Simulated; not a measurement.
# HfAu3: one candidate of a structure search, part 2 of 2

The task: take a trial cell of HfAu3 to zero force and stress.

DFT PBE, scalar-relativistic, plane waves, PAW. Earlier steps stand in the parts before.

### Step 4. Relaxation on the finer mesh

The end of the coarse run is made exact in the group found at a tolerance of 0.06 Å and reduced to its primitive cell.

Contents of input.yaml:

```yaml
crystal:
  lattice:
    - [-2.7781163492, 2.7781163492, 2.7781163492]
    - [2.7781163492, -2.7781163492, 2.7781163492]
    - [2.7781163492, 2.7781163492, -2.7781163492]
  atoms:
    - { symbol: Hf, position: [0.0, 0.0, 0.0] }
    - { symbol: Au, position: [0.0, 0.5, 0.5] }
    - { symbol: Au, position: [0.5, 0.0, 0.5] }
    - { symbol: Au, position: [0.5, 0.5, 0.0] }
basis:
  ecutwfc: 420
kpoints:
  mp_grid: { grid: [12, 12, 12] }
hamiltonian:
  xc: pbe
scf:
  occupations: { method: gaussian, width: 0.1 }
output:
  forces: true
  stress: true
  eigenvalues: true
  write_density: true
  write_potential: true
  elf: true
  volumetric_format: npy
relax:
  adjacent_minimum: "off"
  f_tol: 0.01
  max_steps: 80
  cell: { stress_tol: 0.05 }
```

On the command line:

```bash
$ dft run input.yaml --threads 1 --pin off --max-ram 2048MiB --backend cpu --events-out ev --progress --plain --runs-dir out
```

The log of the run, shortened:

```text
Warning: RAYON_NUM_THREADS=1 ignored (pool sized by the plan → 1); use --threads N
[...]
Pseudopotentials: kind: paw
Pseudopotential: Hf, paw, valence charge 26, recommended cutoff 420 eV (normal), Hf.paw
Pseudopotential: Au, paw, valence charge 19, recommended cutoff 420 eV (normal), Au.paw
Functional definition: PBE
[...]
Crystal: 4 atoms, lattice volume = 85.765 Å³
Basis set: ecut = 420 eV, 1721 PW (Γ), exchange–correlation on 72×72×72 points (8 copies of the dense FFT grid, shifted against one another)
Bands: 50, of which v1, the nominal top of the filled ones, is band 42 counted from 1 (41 counted from 0)
Symmetry: 48 space group operations
Space group: Im-3m (ITA 229), of the structure as read, at distance tolerance 4.4e-5 Å
k-points: 72 of 1728
[...]
SCF iter   1: F=—  HF=-55168.790648 eV  |F-HF|=—  |Δ(HF+E_count)|=         —  Δρ=4.37e-3  dr2=1.86e-2  ethr=1.77e-3  ⟨swp⟩=5.7  Hψ=11332  notcnv=0
[...]
  atom   4  Au     0.00000000    -0.00000000     0.00000000
[...]
--- Stress (GPa, compression-positive) ---
       -0.002013      -0.000000       0.000000
       -0.000000      -0.002013      -0.000000
        0.000000      -0.000000      -0.002013
  P = ⅓ Tr σ = -0.0020 GPa (-0.020 kbar)
--- Band table (eV; the first three rows and the last of 72) ---
[...]
--- Relaxed structure (3 steps of the walk, 2 accepted, 1 SCFs on fresh bases) ---
  F+E_penalty+E_count = -55168.79166587 eV   max|allowed force component| = 3.404e-29 eV/Å   (the final SCF, on the basis selected at the relaxed cell)
  cell:  # Å, volume = 85.9549 Å³
    - [-2.780163104774981, 2.780163104774981, 2.780163104774981]
    - [2.780163104774981, -2.780163104774981, 2.780163104774981]
    - [2.780163104774981, 2.780163104774981, -2.780163104774981]
  atoms:
    - { symbol: Hf, position: [-4.958678454345561e-47, -4.462810608911005e-46, -4.5449079343140776e-46] }
    - { symbol: Au, position: [-6.818731227890494e-36, 0.5, 0.5] }
    - { symbol: Au, position: [0.5, -4.727653651279881e-35, 0.5] }
    - { symbol: Au, position: [0.5, 0.5, -4.682195443084658e-35] }
```

Run time: 67 s. Hardware: 1 thread of Arm Neoverse V2, shared host; peak memory 0.52 GiB.

Step by step:

| step | energy from step 1 (eV/cell) | largest force component (eV/Å) | pressure (GPa) | volume (Å³) |
| --- | --- | --- | --- | --- |
| 1 | 0.0000 | 0.0000 | 0.23 | 85.77 |
| 2 | 0.0004 | 0.0000 | -0.39 | 86.27 |
| 3 | -0.0001 | 0.0000 | 0.00 | 85.95 |
| 4 | -0.0001 | 0.0000 | 0.00 | 85.95 |

Step 1 is the start. Step 4 repeats the geometry before it on a plane-wave basis chosen anew for that cell, so its energy need not be comparable with the rows above. Step 2 was tried and not accepted.

Lengths and angles in the start's conventional setting:

|  | before | after | change |
| --- | --- | --- | --- |
| a (Å) | 5.556 | 5.560 | +0.1 % |
| b (Å) | 5.556 | 5.560 | +0.1 % |
| c (Å) | 5.556 | 5.560 | +0.1 % |
| volume (Å³/atom) | 21.44 | 21.49 | +0.2 % |
| shortest distance (Å) | 2.778 | 2.780 | +0.1 % |
| space group (0.01 Å) | Im-3m | Im-3m | same |

The run keeps the 48 symmetry operations of the start, so it could not have lowered the symmetry.

Axes a, b and c in the maps are those of this run's conventional cell (a, b, c = 5.560, 5.560, 5.560 Å).

Density in a lattice plane of the grid's cell (edges 5.56 and 5.56 Å, at 0.000 of the third edge), which holds Hf and Au.

Ten even steps from ' ' (0.11 e/Å³) to '@' (35.59 e/Å³):
```
##++::..            ..::--::..            ..::++
::::..                ......                ..::
                                                
                                                
                                                
                                                
                                                
....                  ......                  ..
--::..              ..::--::..              ..::
==--::..          ..::--==--::..          ..::--
--::..              ..::--::..              ..::
....                  ......                  ..
                                                
                                                
                                                
                                                
                                                
::::..                ......                ..::
##++::..            ..::--::..            ..::++
@@##==..          ..::--==--::..          ..==##
```
Columns run along the first of these edges and rows up along the second, over one cell in 24 and 20 even steps from the bottom left corner. Atoms in the plane (fractional): Hf at (0.00, 0.00), Au at (0.50, 0.00), Au at (0.50, 0.50), Au at (0.00, 0.50).

ELF in the same plane.

Values, 12 rows by 12 columns:
```
0.84 0.73 0.26 0.32 0.36 0.53 0.60 0.53 0.36 0.32 0.26 0.73
0.46 0.26 0.11 0.24 0.28 0.33 0.36 0.33 0.28 0.24 0.11 0.26
0.34 0.32 0.24 0.18 0.21 0.25 0.27 0.25 0.21 0.18 0.24 0.32
0.39 0.36 0.28 0.21 0.25 0.33 0.36 0.33 0.25 0.21 0.28 0.36
0.59 0.53 0.33 0.25 0.33 0.53 0.60 0.53 0.33 0.25 0.33 0.53
0.79 0.60 0.36 0.27 0.36 0.60 0.79 0.60 0.36 0.27 0.36 0.60
0.59 0.53 0.33 0.25 0.33 0.53 0.60 0.53 0.33 0.25 0.33 0.53
0.39 0.36 0.28 0.21 0.25 0.33 0.36 0.33 0.25 0.21 0.28 0.36
0.34 0.32 0.24 0.18 0.21 0.25 0.27 0.25 0.21 0.18 0.24 0.32
0.46 0.26 0.11 0.24 0.28 0.33 0.36 0.33 0.28 0.24 0.11 0.26
0.84 0.73 0.26 0.32 0.36 0.53 0.60 0.53 0.36 0.32 0.26 0.73
0.77 0.84 0.46 0.34 0.39 0.59 0.79 0.59 0.39 0.34 0.46 0.84
```
Columns run along the first of these edges and rows up along the second, over one cell in 12 and 12 even steps from the bottom left corner. Atoms in the plane (fractional): Hf at (0.00, 0.00), Au at (0.50, 0.00), Au at (0.50, 0.50), Au at (0.00, 0.50).

Both are smooth fields of the valence electrons: close to the nuclei they are not physical.

### Step 5. What came out

What follows sums up all 2 parts. Changes of volume or cell count from the first structure of part 1.

| quantity | value |
| --- | --- |
| symmetry at the end (tolerance 0.05 Å) | space group Im-3m (No. 229) |
| conventional cell | a = 5.560 Å, b = 5.560 Å, c = 5.560 Å, α = 90.00°, β = 90.00°, γ = 90.00° |
| volume | 21.49 Å³/atom |
| energy over the elements | +0.14 eV/atom |
| gap on the mesh | none (metal) |

In words: The space group Im-3m (No. 229) is kept, and the volume per atom grows by 75.1 % from the first guess. With a positive formation energy it can't be a ground state. No finished test with a distortion of lower symmetry is shown, so the end may be a saddle point. Spin-orbit coupling is left out for Au, Hf.
